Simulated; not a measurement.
# Mg3Sb2: other elements on the same sites

Computed with an electronic-structure code (DFT PBE, scalar-relativistic, plane waves, PAW, unless a step's input says otherwise).

**1. The structure to begin with**

The structure is trigonal, space group P-3m1 (No. 164). Conventional cell: a = 4.594 Å, b = 4.594 Å, c = 7.274 Å, α = 90.00°, β = 90.00°, γ = 120.00°. Mg (site symmetry 3m) has 4 Sb at 2.85 to 2.96 Å and 3 Mg at 3.27 Å as nearest neighbours. Mg (site symmetry -3m) has 6 Sb at 3.12 Å as nearest neighbours. Around Sb (site symmetry 3m) lie 7 Mg at 2.85 to 3.12 Å.

Structure file:

```xyz
5
Lattice="4.5939 0.0000 0.0000 -2.2969 3.9784 0.0000 0.0000 0.0000 7.2743" Properties=species:S:1:pos:R:3 pbc="T T T"
Mg    0.0000    2.6523    4.5971
Mg    2.2969    1.3261    2.6772
Mg    0.0000    0.0000    0.0000
Sb    0.0000    2.6523    1.6413
Sb    2.2969    1.3261    5.6330
```

This cell was relaxed beforehand with the same method: volume 26.59 Å³/atom, gap on the mesh 0.11 eV.

**2. The substitution Sb → Sn**

The start of Mg3Sn2: fractional positions of relaxed Mg3Sb2, cell scaled by 1.000 to suit the new radii.

**3. Probe: one point on a coarse mesh (Mg3Sn2)**

input.yaml reads:

```yaml
crystal:
  lattice:
    - [4.5938670576, 0.0, 0.0]
    - [-2.2969335288, 3.9784055735, 0.0]
    - [0.0, 0.0, 7.2742754166]
  atoms:
    - { symbol: Mg, position: [0.3333333333, 0.6666666667, 0.6319625088] }
    - { symbol: Mg, position: [0.6666666667, 0.3333333333, 0.3680374912] }
    - { symbol: Mg, position: [0.0, 0.0, 0.0] }
    - { symbol: Sn, position: [0.3333333333, 0.6666666667, 0.2256274185] }
    - { symbol: Sn, position: [0.6666666667, 0.3333333333, 0.7743725815] }
basis:
  ecutwfc: 420
kpoints:
  mp_grid: { grid: [6, 6, 4] }
hamiltonian:
  xc: pbe
scf:
  occupations: { method: gaussian, width: 0.1 }
output:
  forces: true
  stress: true
  eigenvalues: true
```

Started as:

```console
dft run input.yaml --threads 1 --pin off --max-ram 2560MiB --backend cpu --events-out ev --progress --plain --runs-dir out
```

What time and memory should one allow on 1 thread of Intel Xeon 6975P-C (Granite Rapids), shared host?

About 2.8 s, with a peak of 0.46 GiB.
